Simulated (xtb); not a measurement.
# [PF6]− (hexafluorophosphate) at GFN1-xTB

Aim: the vertical ionisation energy of [PF6]− (hexafluorophosphate) at GFN1-xTB, from 2 runs. 

Program for the calculation: xtb 6.7.1.

4 further runs of the same task are left out: 4 set aside as unsound or not needed.

## Step 1: The molecule

The species is [PF6]− (7 atoms), meant as a singlet with charge -1. SMILES: `F[P-](F)(F)(F)(F)F`. The shape is that of a GFN2-xTB optimisation.

Bond lengths: F1–P2 1.629 Å, P2–F3 1.629 Å, P2–F4 1.628 Å, P2–F5 1.629 Å, P2–F6 1.630 Å, P2–F7 1.629 Å. Some angles: F1–P2–F3 90.0°, F1–P2–F4 90.0°, F1–P2–F5 90.0°, F1–P2–F6 90.0°, F1–P2–F7 180.0°, F3–P2–F4 90.0°, F3–P2–F5 180.0°, F3–P2–F6 90.0°, F3–P2–F7 90.0°, F4–P2–F5 90.0°.

## Step 2: Energy and gradient at GFN1-xTB

.CHRG reads:

```
-1
```

.UHF reads:

```
0
```

geom.xyz reads:

```xyz
7

F     -0.150600    -0.976210     1.294870
P     -0.000030    -0.000140    -0.000170
F     -1.619240     0.019620    -0.174350
F      0.088430    -1.303910    -0.970950
F      1.619430    -0.019150     0.172900
F     -0.088380     1.303880     0.973290
F      0.150390     0.975910    -1.295590
```

Run with:

```console
xtb --grad --gfn 1 -P 1 -- geom.xyz > run.log
```

Standard output:

```text
* xtb version 6.7.1
[...]
          :  # basis functions                  34          :
[...]
          :  # electrons                        48          :
[...]
          :  Hamiltonian                  GFN1-xTB          :
[...]
          :  net charge                         -1          :
          :  unpaired electrons                  0          :
[...]
   *** convergence criteria satisfied after 11 iterations ***
[...]
         ::                     SUMMARY                     ::
         :::::::::::::::::::::::::::::::::::::::::::::::::::::
         :: total energy             -34.021770985985 Eh    ::
         :: gradient norm              0.035845749077 Eh/a0 ::
         :: HOMO-LUMO gap              8.935619544643 eV    ::
         ::.................................................::
         :: SCC energy               -34.050011756431 Eh    ::
         :: -> electrostatic           0.169495880497 Eh    ::
         :: repulsion energy           0.030059789285 Eh    ::
         :: dispersion energy         -0.001819018839 Eh    ::
         :: halogen bond corr.         0.000000000000 Eh    ::
         :: add. restraining           0.000000000000 Eh    ::
         :: total charge              -1.000000000000 e     ::
         :::::::::::::::::::::::::::::::::::::::::::::::::::::
[...]
        24        2.0000           -0.3334154              -9.0727 (HOMO)
        25                         -0.0050375              -0.1371 (LUMO)
[...]
     #   Z sym  total        # sym  WBO       # sym  WBO       # sym  WBO
 ---------------------------------------------------------------------------
     1   9 F    1.182 --     2 P    0.958
     2  15 P    5.745 --     4 F    0.958     3 F    0.958     1 F    0.958
                             5 F    0.957     7 F    0.957     6 F    0.957
     3   9 F    1.182 --     2 P    0.958
     4   9 F    1.183 --     2 P    0.958
     5   9 F    1.182 --     2 P    0.957
     6   9 F    1.181 --     2 P    0.957
     7   9 F    1.182 --     2 P    0.957
 ---------------------------------------------------------------------------
[...]
          | TOTAL ENERGY              -34.021770985985 Eh   |
          | GRADIENT NORM               0.035845749077 Eh/α |
          | HOMO-LUMO GAP               8.935619544643 eV   |
           -------------------------------------------------
[...]
```

Standard error:

```text
normal termination of xtb
```

Wall time 0.029 s (1 thread of Intel Xeon Platinum 8488C (Sapphire Rapids), shared host).

## Step 3: Doublet neutral PF6

in.coord reads:

```
$coord angs
    -0.1506000    -0.9762100     1.2948700  F
    -0.0000300    -0.0001400    -0.0001700  P
    -1.6192400     0.0196200    -0.1743500  F
     0.0884300    -1.3039100    -0.9709500  F
     1.6194300    -0.0191500     0.1729000  F
    -0.0883800     1.3038800     0.9732900  F
     0.1503900     0.9759100    -1.2955900  F
$end
```

Run with:

```console
xtb in.coord --grad --gfn 1 -u 1 --parallel 1 > xtb.out 2> xtb.err
```

Standard output:

```text
* xtb version 6.7.1
[...]
          :  # basis functions                  34          :
[...]
          :  # electrons                        47          :
[...]
          :  Hamiltonian                  GFN1-xTB          :
[...]
          :  net charge                          0          :
          :  unpaired electrons                  1          :
[...]
   *** convergence criteria satisfied after 20 iterations ***
[...]
         ::                     SUMMARY                     ::
         :::::::::::::::::::::::::::::::::::::::::::::::::::::
         :: total energy             -33.549420243196 Eh    ::
         :: gradient norm              0.016509502530 Eh/a0 ::
         :: HOMO-LUMO gap              8.875276139385 eV    ::
         ::.................................................::
         :: SCC energy               -33.577661013642 Eh    ::
         :: -> electrostatic           0.026356487724 Eh    ::
         :: repulsion energy           0.030059789285 Eh    ::
         :: dispersion energy         -0.001819018839 Eh    ::
         :: halogen bond corr.         0.000000000000 Eh    ::
         :: add. restraining           0.000000000000 Eh    ::
         :: total charge              -0.000000000000 e     ::
         :::::::::::::::::::::::::::::::::::::::::::::::::::::
[...]
        24        1.6714           -0.6164955             -16.7757 (HOMO)
        25                         -0.2903351              -7.9004 (LUMO)
[...]
     #   Z sym  total        # sym  WBO       # sym  WBO       # sym  WBO
 ---------------------------------------------------------------------------
     1   9 F    1.238 --     2 P    0.958
     2  15 P    5.750 --     4 F    0.959     3 F    0.958     1 F    0.958
                             5 F    0.958     7 F    0.958     6 F    0.957
     3   9 F    1.239 --     2 P    0.958
     4   9 F    1.239 --     2 P    0.959
     5   9 F    1.238 --     2 P    0.958
     6   9 F    1.238 --     2 P    0.957
     7   9 F    1.238 --     2 P    0.958
 ---------------------------------------------------------------------------
[...]
          | TOTAL ENERGY              -33.549420243196 Eh   |
          | GRADIENT NORM               0.016509502530 Eh/α |
          | HOMO-LUMO GAP               8.875276139385 eV   |
           -------------------------------------------------
[...]
```

Standard error:

```text
normal termination of xtb
```

Run time: 0.029 s. Hardware: 1 thread of Intel Xeon Platinum 8488C (Sapphire Rapids), shared host.

## Step 4: Results

Level: GFN1-xTB.

| quantity | value |
| --- | --- |
| singlet [PF6]−: total energy | -34.02177 Eh |
| singlet [PF6]−: HOMO energy | -9.07 eV |
| singlet [PF6]−: LUMO energy | -0.14 eV |
| singlet [PF6]−: HOMO–LUMO gap | 8.94 eV |
| singlet [PF6]−: dispersion energy | -4.78 kJ/mol |
| singlet [PF6]−: largest force on an atom | 0.771 eV/Å |
| doublet neutral PF6: total energy | -33.54942 Eh |
| doublet neutral PF6: dipole moment | 0.00 D |
| doublet neutral PF6: HOMO energy (partly filled) | -16.78 eV |
| doublet neutral PF6: LUMO energy | -7.90 eV |
| doublet neutral PF6: dispersion energy | -4.78 kJ/mol |
| doublet neutral PF6: largest force on an atom | 0.363 eV/Å |
| vertical detachment energy (to the doublet neutral) | 12.853 eV |

**Reading.** Removing an electron at fixed nuclei costs 12.85 eV (296 kcal/mol). The largest force (singlet [PF6]−) is 0.77 eV/Å: the shape isn't a stationary point for this species at this level. No empirical shift is applied, and without it xTB methods put this difference several eV too high. Mulliken charges (singlet [PF6]−) run from -0.26 on F6 to +0.56 on P2.
